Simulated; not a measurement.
# LiAgF3: one candidate structure, part 2 of 2

Aim: relax LiAgF3 from this start, KIO3 type (R3m, No. 160), and see where it ends.

DFT PBE, scalar-relativistic, plane waves, PAW.

## 4. The relaxation

The input, input.yaml:

```yaml
crystal:
  lattice:
    - [2.9933283225, 1.7281989128, 2.7405914827]
    - [-2.9933283225, 1.7281989128, 2.7405914827]
    - [0.0, -3.4563978255, 2.7405914827]
  atoms:
    - { symbol: Li, position: [0.8792826848, 0.8792826848, 0.8792826848] }
    - { symbol: Ag, position: [0.5626736154, 0.5626736154, 0.5626736154] }
    - { symbol: F, position: [0.6002072992, 0.0625291014, 0.6002072992] }
    - { symbol: F, position: [0.6002072992, 0.6002072992, 0.0625291014] }
    - { symbol: F, position: [0.0625291014, 0.6002072992, 0.6002072992] }
basis:
  ecutwfc: 420
kpoints:
  mp_grid: { grid: [12, 12, 12] }
hamiltonian:
  xc: pbe
scf:
  occupations: { method: gaussian, width: 0.1 }
output:
  forces: true
  stress: true
  eigenvalues: true
relax:
  adjacent_minimum: "off"
  f_tol: 0.01
  max_steps: 80
  cell: { stress_tol: 0.05 }
```

Run with:

```sh
$ dft run input.yaml --threads 1 --pin off --max-ram 2560MiB --backend cpu --events-out ev --progress --plain --runs-dir out
```

Standard output:

```text
Warning: RAYON_NUM_THREADS=1 ignored (pool sized by the plan → 1); use --threads N
Engine: dft, x86_64-unknown-linux-gnu
Pseudopotentials: kind: paw
Pseudopotential: Li, paw, valence charge 3, recommended cutoff 420 eV (normal), Li.paw
Pseudopotential: Ag, paw, valence charge 19, recommended cutoff 420 eV (normal), Ag.paw
Pseudopotential: F, paw, valence charge 7, recommended cutoff 420 eV (normal), F.paw
Functional definition: PBE
  parameter kappa = 0.804
  parameter beta = 0.06672455060314922
  exchange = pbe_x(kappa = kappa, mu = beta*pi^2/3)
  correlation = pbe_c(beta = beta)
Crystal: 5 atoms, lattice volume = 85.064 Å³
Basis set: ecut = 420 eV, 1671 PW (Γ), exchange–correlation on 60×60×60 points (8 copies of the dense FFT grid, shifted against one another)
Bands: 27, of which v1, the nominal top of the filled ones, is band 22 counted from 1 (21 counted from 0)
Symmetry: 6 space group operations
Space group: R3m (ITA 160), of the structure as read, at distance tolerance 4.4e-5 Å
k-points: 189 of 1728 (time reversal used)
Non-local potential: Li, projectors of the file, l = 0: 3, l = 1: 2, l = 2: 1
Non-local potential: Ag, projectors of the file, l = 0: 3, l = 1: 2, l = 2: 2, l = 3: 1
Non-local potential: F, projectors of the file, l = 0: 2, l = 1: 2, l = 2: 1
PAW form: soft (Blöchl's): semilocal exchange-correlation on the pseudo side does not see the compensation charge
PAW one-centre angular grid: Li, 110 points (default); XC on 64 Gauss nodes
PAW one-centre angular grid: Ag, 590 points (default); XC on 64 Gauss nodes
PAW one-centre angular grid: F, 110 points (default); XC on 64 Gauss nodes
Initial density: superposition of atomic densities (neutral atoms: chi_scale 0, normalization atom), corrected by the library's trained network
Initial wavefunctions: pseudopotential atomic-orbital guess
Functional: x = pbe(κ = 0.804, μ = 0.2195149727645171), c = pbe(β = 0.06672455060314922)
SCF iter   1: F=—  HF=-10220.637428 eV  |F-HF|=—  |Δ(HF+E_count)|=         —  Δρ=2.59e-3  dr2=3.63e-3  ethr=1.77e-3  ⟨swp⟩=6.5  Hψ=21836  notcnv=0
preconditioner: auto → LDOS  [metal: Δε(μ)=0.015 eV  Ē_g=14.181 eV  σ=0.100 eV  W_gap=0.08  n_scr=20 (ndim 8)  ℏωp=23.1 eV  f_vac=0.357  D(μ)=1.87/eV (n_scr^D=12)  β→1.0]
SCF iter   2: F=—  HF=-10220.638214 eV  |F-HF|=—  |Δ(HF+E_count)|=   7.86e-4  Δρ=1.19e-3  dr2=8.10e-4  ethr=8.44e-6  ⟨swp⟩=2.1  Hψ=10491  notcnv=0  defer=189
SCF iter   3: F=—  HF=-10220.638285 eV  |F-HF|=—  |Δ(HF+E_count)|=   7.13e-5  Δρ=9.26e-4  dr2=5.32e-4  ethr=1.88e-6  ⟨swp⟩=2.0  Hψ=8026  notcnv=0  defer=189
SCF iter   4: F=—  HF=-10220.638209 eV  |F-HF|=—  |Δ(HF+E_count)|=   7.61e-5  Δρ=4.32e-4  dr2=1.54e-4  ethr=1.24e-6  ⟨swp⟩=2.4  Hψ=7541  notcnv=0  defer=189
SCF iter   5: F=—  HF=-10220.638199 eV  |F-HF|=—  |Δ(HF+E_count)|=   9.84e-6  Δρ=1.57e-4  dr2=1.75e-5  ethr=3.58e-7  ⟨swp⟩=2.9  Hψ=8649  notcnv=0  defer=189
SCF iter   6: F=—  HF=-10220.638033 eV  |F-HF|=—  |Δ(HF+E_count)|=   1.66e-4  Δρ=3.12e-5  dr2=6.98e-7  ethr=4.07e-8  ⟨swp⟩=2.0  Hψ=8051  notcnv=0  defer=189
SCF iter   7: F=-10220.638033 eV  HF=-10220.638033 eV  |F-HF|=3.85e-8  |Δ(HF+E_count)|=   9.40e-8  Δρ=9.44e-6  dr2=1.85e-8  ethr=2.33e-10  ⟨swp⟩=7.0  Hψ=24138  notcnv=0
SCF 1 converged in 7 iterations: F = -10220.638033 eV  dr2 = 1.85e-8
relax step   1: F+E_penalty+E_count = -10220.63803302 eV  Δ(F+E_penalty+E_count) = +0.000e0 eV  max|allowed force component| = 6.657e-3 eV/Å  Δτ_max = 0.0000 Å  P = -0.031 GPa  Ω = 85.064 Å³  (7 SCF iters, dr2 threshold 1.00e-7 eV, accepted)
Crystal: 5 atoms, lattice volume = 85.019 Å³
Basis set: ecut = 420 eV, 1665 PW (Γ), exchange–correlation on 60×60×60 points (8 copies of the dense FFT grid, shifted against one another)
Initial density: handed on by an earlier stage of this run
Initial wavefunctions: those handed on with the density
iter 1 solved again at ethr=7.61e-7 eV; its pass at ethr=3.10e-3 eV (dr2=3.27e-4 eV) is discarded
SCF iter   1: F=—  HF=-10220.639201 eV  |F-HF|=—  |Δ(HF+E_count)|=         —  Δρ=8.77e-4  dr2=3.85e-4  ethr=7.61e-7  ⟨swp⟩=2.3  Hψ=23988  notcnv=0
preconditioner: auto → LDOS  [metal: Δε(μ)=0.014 eV  Ē_g=14.177 eV  σ=0.100 eV  W_gap=0.08  n_scr=20 (ndim 8)  ℏωp=23.1 eV  f_vac=0.357  D(μ)=1.86/eV (n_scr^D=12)  β→1.0]
SCF iter   2: F=—  HF=-10220.639215 eV  |F-HF|=—  |Δ(HF+E_count)|=   1.39e-5  Δρ=6.02e-4  dr2=3.38e-4  ethr=7.61e-7  ⟨swp⟩=2.0  Hψ=9033  notcnv=0
SCF iter   3: F=—  HF=-10220.639082 eV  |F-HF|=—  |Δ(HF+E_count)|=   1.33e-4  Δρ=6.70e-5  dr2=8.07e-7  ethr=7.61e-7  ⟨swp⟩=2.0  Hψ=8872  notcnv=0
SCF iter   4: F=—  HF=-10220.638887 eV  |F-HF|=—  |Δ(HF+E_count)|=   1.95e-4  Δρ=2.11e-5  dr2=1.60e-7  ethr=3.24e-10  ⟨swp⟩=7.0  Hψ=25126  notcnv=0
SCF iter   5: F=-10220.638887 eV  HF=-10220.638887 eV  |F-HF|=2.32e-9  |Δ(HF+E_count)|=   5.94e-8  Δρ=7.09e-6  dr2=1.83e-8  ethr=3.24e-10  ⟨swp⟩=4.0  Hψ=16572  notcnv=0
SCF 2 converged in 5 iterations: F = -10220.638887 eV  dr2 = 1.83e-8
relax step   2: F+E_penalty+E_count = -10220.63888675 eV  Δ(F+E_penalty+E_count) = -8.537e-4 eV  max|allowed force component| = 8.526e-3 eV/Å  Δτ_max = 0.0038 Å  P = -0.020 GPa  Ω = 85.019 Å³  energy of the carried Pulay correction = +1.621e-4 eV  (5 SCF iters, dr2 threshold 1.39e-7 eV, accepted)
Crystal: 5 atoms, lattice volume = 84.981 Å³
Basis set: ecut = 420 eV, 1653 PW (Γ), exchange–correlation on 60×60×60 points (8 copies of the dense FFT grid, shifted against one another)
iter 1 solved again at ethr=1.34e-6 eV; its pass at ethr=3.10e-3 eV (dr2=5.75e-4 eV) is discarded
SCF iter   1: F=—  HF=-10220.639697 eV  |F-HF|=—  |Δ(HF+E_count)|=         —  Δρ=1.12e-3  dr2=6.81e-4  ethr=1.34e-6  ⟨swp⟩=2.0  Hψ=23970  notcnv=0
preconditioner: auto → LDOS  [metal: Δε(μ)=0.013 eV  Ē_g=14.179 eV  σ=0.100 eV  W_gap=0.07  n_scr=20 (ndim 8)  ℏωp=23.1 eV  f_vac=0.357  D(μ)=1.85/eV (n_scr^D=12)  β→1.0]
SCF iter   2: F=—  HF=-10220.639728 eV  |F-HF|=—  |Δ(HF+E_count)|=   3.13e-5  Δρ=8.17e-4  dr2=6.39e-4  ethr=1.34e-6  ⟨swp⟩=2.0  Hψ=9020  notcnv=0
SCF iter   3: F=—  HF=-10220.639483 eV  |F-HF|=—  |Δ(HF+E_count)|=   2.44e-4  Δρ=8.83e-5  dr2=1.32e-6  ethr=1.34e-6  ⟨swp⟩=2.0  Hψ=8937  notcnv=0
SCF iter   4: F=—  HF=-10220.639262 eV  |F-HF|=—  |Δ(HF+E_count)|=   2.22e-4  Δρ=2.29e-5  dr2=2.18e-7  ethr=3.07e-9  ⟨swp⟩=2.0  Hψ=9209  notcnv=0
SCF iter   5: F=—  HF=-10220.639262 eV  |F-HF|=—  |Δ(HF+E_count)|=   6.73e-8  Δρ=9.03e-6  dr2=3.17e-8  ethr=5.07e-10  ⟨swp⟩=2.0  Hψ=7678  notcnv=0
SCF iter   6: F=-10220.639262 eV  HF=-10220.639262 eV  |F-HF|=4.81e-9  |Δ(HF+E_count)|=   1.44e-8  Δρ=4.40e-6  dr2=1.17e-8  ethr=6.34e-11  ⟨swp⟩=5.0  Hψ=19847  notcnv=0
SCF 3 converged in 6 iterations: F = -10220.639262 eV  dr2 = 1.17e-8
relax step   3: F+E_penalty+E_count = -10220.63926186 eV  Δ(F+E_penalty+E_count) = -3.751e-4 eV  max|allowed force component| = 3.753e-3 eV/Å  Δτ_max = 0.0051 Å  P = -0.011 GPa  Ω = 84.981 Å³  energy of the carried Pulay correction = +3.028e-4 eV  (6 SCF iters, dr2 threshold 2.73e-8 eV, accepted)
Initial wavefunctions: pseudopotential atomic-orbital guess (no wavefunctions were taken with the density)
iter 1 solved again at ethr=2.74e-7 eV; its pass at ethr=3.10e-3 eV (dr2=1.18e-4 eV) is discarded
SCF iter   1: F=—  HF=-10220.639209 eV  |F-HF|=—  |Δ(HF+E_count)|=         —  Δρ=8.55e-5  dr2=5.73e-7  ethr=2.74e-7  ⟨swp⟩=3.0  Hψ=33634  notcnv=0
preconditioner: auto → LDOS  [metal: Δε(μ)=0.013 eV  Ē_g=14.178 eV  σ=0.100 eV  W_gap=0.07  n_scr=20 (ndim 8)  ℏωp=23.1 eV  f_vac=0.358  D(μ)=1.85/eV (n_scr^D=12)  β→1.0]
SCF iter   2: F=—  HF=-10220.639179 eV  |F-HF|=—  |Δ(HF+E_count)|=   2.99e-5  Δρ=1.97e-5  dr2=1.12e-7  ethr=1.33e-9  ⟨swp⟩=3.1  Hψ=10894  notcnv=0
SCF iter   3: F=—  HF=-10220.639179 eV  |F-HF|=—  |Δ(HF+E_count)|=   2.46e-8  Δρ=5.34e-6  dr2=9.50e-9  ethr=2.61e-10  ⟨swp⟩=2.0  Hψ=7677  notcnv=0
SCF iter   4: F=—  HF=-10220.639179 eV  |F-HF|=—  |Δ(HF+E_count)|=   6.90e-8  Δρ=2.23e-6  dr2=3.25e-9  ethr=2.21e-11  ⟨swp⟩=2.0  Hψ=8998  notcnv=0
SCF iter   5: F=—  HF=-10220.639179 eV  |F-HF|=—  |Δ(HF+E_count)|=  3.09e-10  Δρ=3.96e-7  dr2=8.71e-11  ethr=7.55e-12  ⟨swp⟩=2.0  Hψ=7666  notcnv=0
SCF iter   6: F=-10220.639179 eV  HF=-10220.639179 eV  |F-HF|=2.18e-11  |Δ(HF+E_count)|=  2.73e-11  Δρ=1.60e-7  dr2=1.57e-11  ethr=1.00e-12  ⟨swp⟩=4.0  Hψ=16585  notcnv=0
SCF 4 converged in 6 iterations: F = -10220.639179 eV  dr2 = 1.57e-11
relax step   4: F+E_penalty+E_count = -10220.63917946 eV  Δ(F+E_penalty+E_count) = +8.240e-5 eV  max|allowed force component| = 3.666e-3 eV/Å  Δτ_max = 0.0000 Å  P = -0.014 GPa  Ω = 84.981 Å³  stress off target by 4.39e-2 GPa  SCF on the basis re-selected at this cell (its energy is not comparable with the rows above)  (6 SCF iters)
basis re-selected at this cell: Δ(F+E_penalty+E_count) = +8.240e-5 eV, ΔP = -0.003 GPa vs the last step (what re-selecting the basis moved, of the pressure what is left beyond the Pulay correction that the steps carried, after the strain that the cell walked since its last selection, with what the two solves' SCF thresholds leave and, on support functions, any second-order correction that the steps lacked; it is no measure of the basis error at this ecutwfc). This SCF's stress stands 4.39e-2 GPa from its target on what of the cell is left free (relax.cell.stress_tol is 5.00e-2 GPa) and its largest allowed force component is 3.67e-3 eV/Å (relax.f_tol is 1.00e-2 eV/Å): within both
SCF converged after 6 iterations
Free energy (F): -10220.639179 eV
Harris-Foulkes:  -10220.639179 eV  (|F-HF|=2.18e-11)
Internal energy: -10220.629913 eV  (E = F + TS)
E sigma→0 (E₀):  -10220.634546 eV
Entropy (-TS):   -0.009267 eV (-1.853 meV/atom)
Fermi energy:    1.921349 eV
--- Per-component energies (eV) ---
  E_band       = -719.628165
  E_kinetic    = 1162.456888
  E_local      = -6454.562138  (includes V_loc(G=0)·N_el)
  E_nonlocal   = 270.157917
  E_hartree    = 2737.468766
  E_xc         = -432.295008
  E_vxc        = -551.766873  (∫ρ·V_xc dr)
  E_paw        = -4523.915891  (= ΣΔE_a)
  E_vpaw       = -620.857823  (= ΣTr[D̂ρ^β])
  E_aug_tail   = 0.006387  (compensation charges beyond the density's cutoff)
  E_ewald      = -2979.946833
  E_smearing   = -0.009267  (= −TS)
  E_closure    = 0.000000  (closes the sum)
  Σ components = -10220.639179   (vs F -10220.639179, Δ=0.00e0)
--- Forces (eV/Å), atoms counted from 1 ---
  atom   1  Li     0.00000000    -0.00000000    -0.00347557
  atom   2  Ag     0.00000000    -0.00000000    -0.00054692
  atom   3  F      0.00317523    -0.00183322     0.00135362
  atom   4  F     -0.00000000     0.00366643     0.00135362
  atom   5  F     -0.00317523    -0.00183322     0.00135362
  max |Σ_I F_I| component: 3.84e-5 eV/Å
--- Stress (GPa, compression-positive) ---
       -0.043600       0.000000      -0.000000
        0.000000      -0.043600       0.000000
        0.000000       0.000000       0.043880
  P = ⅓ Tr σ = -0.0144 GPa (-0.144 kbar)
--- Band table (eV; the first three rows and the last of 189) ---
  k-point 0: bands = ["-88.5375", "-52.0464", "-52.0088", "-52.0088", "-42.0032", "-19.9026", "-19.5874", "-19.5874", "-2.7281", "-2.0603", "-2.0603", "-1.2255", "-1.2255", "-1.1515", "-0.8520", "-0.8520", "-0.3927", "-0.3927", "-0.3382", "-0.1998", "0.1316", "0.1316", "5.1069", "9.6285", "12.0976", "12.0976", "13.6000"]
  k-point 1: bands = ["-88.5375", "-52.0464", "-52.0088", "-52.0088", "-42.0032", "-19.8973", "-19.5883", "-19.5873", "-2.7637", "-2.1557", "-2.0606", "-1.2570", "-1.2307", "-1.1058", "-0.9068", "-0.8358", "-0.4729", "-0.4658", "-0.2433", "-0.2046", "0.1353", "0.3386", "5.1983", "9.6224", "11.9131", "12.1389", "13.6338"]
  k-point 2: bands = ["-88.5375", "-52.0465", "-52.0089", "-52.0088", "-42.0032", "-19.8824", "-19.5910", "-19.5869", "-2.8966", "-2.3112", "-2.0615", "-1.3111", "-1.2468", "-1.1075", "-1.0249", "-0.8793", "-0.5093", "-0.4690", "-0.2259", "-0.0343", "0.1546", "0.6554", "5.4647", "9.5592", "11.6050", "12.2540", "13.7341"]
  k-point 188: bands = ["-88.5375", "-52.0471", "-52.0093", "-52.0093", "-42.0030", "-19.7139", "-19.5739", "-19.5739", "-3.6937", "-3.4658", "-3.4658", "-2.4308", "-2.3488", "-2.3488", "-0.4575", "-0.4575", "-0.1196", "0.3811", "0.5200", "0.5200", "2.4875", "2.4875", "9.1608", "10.4105", "11.0862", "11.0862", "11.5078"]
--- Relaxed structure (3 steps of the walk, 3 accepted, 1 SCFs on fresh bases) ---
  F+E_penalty+E_count = -10220.63917946 eV   max|allowed force component| = 3.666e-3 eV/Å   (the final SCF, on the basis selected at the relaxed cell)
  cell:  # Å, volume = 84.9814 Å³
    - [2.979835372557722, 1.7204087545037714, 2.762795143484237]
    - [-2.979835372557722, 1.7204087545037714, 2.762795143484237]
    - [-3.40938640680214e-34, -3.440817508957138, 2.762795143515625]
  atoms:
    - { symbol: Li, position: [0.8784570777449201, 0.8784570777449201, 0.87845707774492] }
    - { symbol: Ag, position: [0.563756748849187, 0.563756748849187, 0.5637567488491869] }
    - { symbol: F, position: [0.5996935172371967, 0.06329913893149991, 0.5996935172371965] }
    - { symbol: F, position: [0.5996935172371967, 0.5996935172371967, 0.06329913893150002] }
    - { symbol: F, position: [0.06329913893149991, 0.5996935172371967, 0.5996935172371965] }
```

Wall time 85 s (1 thread of Intel Xeon 6975P-C (Granite Rapids), shared host); peak memory 0.62 GiB.

The steps of the relaxation:

| step | E - E(step 1) (eV/cell) | largest force component (eV/Å) | pressure (GPa) | volume (Å³) |
| --- | --- | --- | --- | --- |
| 1 | 0.0000 | 0.0067 | -0.03 | 85.06 |
| 2 | -0.0009 | 0.0085 | -0.02 | 85.02 |
| 3 | -0.0012 | 0.0038 | -0.01 | 84.98 |
| 4 | -0.0011 | 0.0037 | -0.01 | 84.98 |

Step 1 is the start. Step 4 repeats the geometry before it on a plane-wave basis chosen anew for that cell, so its energy need not be comparable with the rows above.

Lengths and angles in the start's conventional setting:

|  | before | after | change |
| --- | --- | --- | --- |
| a (Å) | 5.987 | 5.960 | -0.5 % |
| b (Å) | 5.987 | 5.960 | -0.5 % |
| c (Å) | 8.222 | 8.288 | +0.8 % |
| volume (Å³/atom) | 17.01 | 17.00 | -0.1 % |
| shortest distance (Å) | 1.900 | 1.899 | -0.1 % |
| space group (0.01 Å) | R3m | R3m | same |

Forces and stress were held to the start's 6 operations: a distortion of lower symmetry was not tested.

## 5. Results

What follows sums up all 2 parts. Changes of volume or cell count from the first structure of part 1.

Formation energies count from the elements, computed with the same settings in runs not shown here.

```
                          quantity                                                                       value
               cell (conventional)  a = 5.960 Å, b = 5.960 Å, c = 8.288 Å, α = 90.00°, β = 90.00°, γ = 120.00°
                       space group                                                               R3m (No. 160)
                            volume                                                               17.00 Å³/atom
                   gap on the mesh                                                                none (metal)
formation energy from the elements                                                              -1.723 eV/atom
```

**Reading.** The space group stayed R3m, and from the first guess the volume went from 12.64 to 17.00 Å³/atom. With -1.72 eV/atom it lies under the elements, which doesn't yet make it stable against other compounds of them. The final runs have no spin polarisation, so no magnetic state was tried and one may lie lower. Where forces pass 15 eV/Å atoms stand far too close, the PAW spheres overlap strongly and those numbers are rough.
